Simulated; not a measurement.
# Rh²⁺ in [Ar] 3d10 4s2 4p5.5 4d7 4f0.5: an all-electron calculation

Wanted: eigenvalues, radial structure and energy terms of the rhodium ion Rh2+.

The numbers are computed with a radial shooting solver on a logarithmic mesh, Libxc functionals (scalar-relativistic Kohn-Sham, MS2 meta-GGA, spin-polarised, spherical densities, finite nucleus; open shells are filled with parallel spins first), except any that are marked as measured or tabulated.

## 1. What is computed

```
element            : rhodium (Z = 45)
charge             : +2
electrons          : 43
configuration      : [Ar] 3d10 4s2 4p5.5 4d7 4f0.5
nuclear rms radius : 4.4945 fm
```

In the logs a row gives level, spin channel, occupation and eigenvalue; Etot, Ekin, Encl (electron-nucleus), Eh (Hartree) and Exc are energies, all in hartree; err is the last residual, it the number of iterations.

## 2. Self-consistent calculation

Input:

```text
Z 45
configuration [Ar] 3d10 4s2 4p5.5 4d7 4f0.5
relativity scalar-relativistic
functional ms2,regtpss
spin polarised
nucleus finite rms 4.4945 fm
c 137.035999084
```

Run with:

```sh
$ python run_ks.py task.json out
```

The same process makes all the runs of this session.

The program printed:

```text
1s      1   1.0000        -848.70018843
2s      1   1.0000        -124.15565681
2p      1   3.0000        -111.20313320
3s      1   1.0000         -23.18270246
3p      1   3.0000         -18.88986738
3d      1   5.0000         -12.09433897
4s      1   1.0000          -4.12503999
4p      1   3.0000          -2.90901006
4d      1   5.0000          -1.16439961
4f      1   0.5000          -0.20766082
1s      2   1.0000        -848.69563694
2s      2   1.0000        -124.14077038
2p      2   3.0000        -111.18754277
3s      2   1.0000         -23.17636954
3p      2   3.0000         -18.87775879
3d      2   5.0000         -12.07039670
4s      2   1.0000          -3.99003260
4p      2   2.5000          -2.77430458
4d      2   2.0000          -1.04807505
4f      2   0.0000          -0.16166997
Etot -4781.807227496215
Ekin 4952.4511380122985
Encl -11500.769781384251
Eh 1904.0825827993526
Exc -137.5711669236139
err 5.261632555752226e-07
it 12
```

Residual by iteration: 7.0e+00, 3.2e+00, 6.0e-01, 1.6e-01, 8.4e-03, 2.6e-03, 4.1e-04, 9.2e-05, 1.3e-05, 6.4e-06, 5.3e-07, 5.3e-07.

## 3. Orbitals and density

Sizes of the orbitals, from the radial functions (bohr):

| level | occupation | energy (eV) | <r> | outermost maximum (interpolated) | 90 % within | nodes |
| --- | --- | --- | --- | --- | --- | --- |
| 1s up | 1 | -23094 | 0.03261 | 0.0212 | 0.0585 | 0 |
| 1s down | 1 | -23094 | 0.03261 | 0.0212 | 0.0585 | 0 |
| 2s up | 1 | -3378.4 | 0.1417 | 0.120 | 0.219 | 1 |
| 2s down | 1 | -3378.0 | 0.1417 | 0.120 | 0.219 | 1 |
| 2p up | 3 | -3026.0 | 0.1237 | 0.0958 | 0.201 | 0 |
| 2p down | 3 | -3025.6 | 0.1237 | 0.0958 | 0.201 | 0 |
| 3s up | 1 | -630.83 | 0.3894 | 0.351 | 0.574 | 2 |
| 3s down | 1 | -630.66 | 0.3894 | 0.351 | 0.573 | 2 |
| 3p up | 3 | -514.02 | 0.3899 | 0.344 | 0.587 | 1 |
| 3p down | 3 | -513.69 | 0.3898 | 0.345 | 0.587 | 1 |
| 3d up | 5 | -329.10 | 0.3705 | 0.292 | 0.588 | 0 |
| 3d down | 5 | -328.45 | 0.3704 | 0.292 | 0.587 | 0 |
| 4s up | 1 | -112.25 | 0.9774 | 0.883 | 1.41 | 3 |
| 4s down | 1 | -108.57 | 0.9747 | 0.880 | 1.41 | 3 |
| 4p up | 3 | -79.158 | 1.068 | 0.945 | 1.57 | 2 |
| 4p down | 2.5 | -75.493 | 1.068 | 0.941 | 1.57 | 2 |
| 4d up | 5 | -31.685 | 1.382 | 1.11 | 2.15 | 1 |
| 4d down | 2 | -28.520 | 1.411 | 1.11 | 2.21 | 1 |
| 4f up | 0.5 | -5.651 | 6.050 | 5.59 | 8.92 | 0 |

Radial density 4πr²ρ:

| r (bohr) | 4πr²ρ (e/bohr) |
| --- | --- |
| 0.00130 | 1.702 |
| 0.00208 | 3.867 |
| 0.00332 | 8.315 |
| 0.00527 | 16.75 |
| 0.00839 | 30.42 |
| 0.0133 | 47.01 |
| 0.0214 | 57.19 |
| 0.0340 | 52.46 |
| 0.0541 | 50.71 |
| 0.0860 | 69.07 |
| 0.137 | 61.91 |
| 0.218 | 47.60 |
| 0.349 | 54.25 |
| 0.555 | 20.33 |
| 0.882 | 15.36 |
| 1.40 | 8.848 |
| 2.23 | 1.513 |
| 3.58 | 0.1256 |
| 5.69 | 0.09646 |
| 9.05 | 0.03010 |

Electron localisation function: r (bohr), ELF and a bar.

```
  0.00112  1.00 ##############################
  0.00178  1.00 ##############################
  0.00283  1.00 ##############################
  0.00453  1.00 ##############################
  0.00720  1.00 ##############################
   0.0115  1.00 ##############################
   0.0182  0.97 #############################
   0.0290  0.77 #######################
   0.0465  0.32 ##########
   0.0739  0.58 #################
    0.118  0.74 ######################
    0.187  0.30 #########
    0.297  0.70 #####################
    0.473  0.59 ##################
    0.758  0.34 ##########
     1.21  0.73 ######################
     1.92  0.29 #########
     3.05  0.01 
     4.85  0.01 
     7.78  0.01
```

Radial Coulomb (F) and exchange (G) integrals, eV:

| integral | shells | value |
| --- | --- | --- |
| F0 | 4f, 4f | 4.049 |
| F2 | 4f, 4f | 2.150 |
| F4 | 4f, 4f | 1.413 |
| F6 | 4f, 4f | 1.038 |
| F0 | 4f, 4d | 5.223 |
| F2 | 4f, 4d | 0.702 |
| F4 | 4f, 4d | 0.253 |
| G1 | 4f, 4d | 0.346 |
| G3 | 4f, 4d | 0.195 |
| G5 | 4f, 4d | 0.133 |

X-ray form factor f at sin θ/λ (1/Å): 0.05: 42.21, 0.15: 38.37, 0.25: 33.25, 0.4: 26.43, 0.6: 20.80, 1: 14.43, 1.5: 8.88.

## 4. Results

| quantity | value |
| --- | --- |
| total energy | -4781.80723 hartree |
| exchange-correlation share of it | 2.88 % |
| −T/E | 1.0357 |
| highest occupied level | 4f up, -5.651 eV |
| most extended occupied level | 4f up, <r> = 6.05 bohr |
| radius at density 0.001 e/bohr³ | 3.44 bohr |
| maxima of the radial density | 5 |

What this shows: 4 principal shells are occupied and 5 maxima appear in the radial density. −T/E is 1.036: with relativity the kinetic term as defined here no longer equals −E. This is not the tabulated ground configuration, so its levels and sizes aren't those of the ground state, and no measured value stands beside it.

Timing: the run behind this took 0.24 s (wall time) on one thread (processor not recorded).
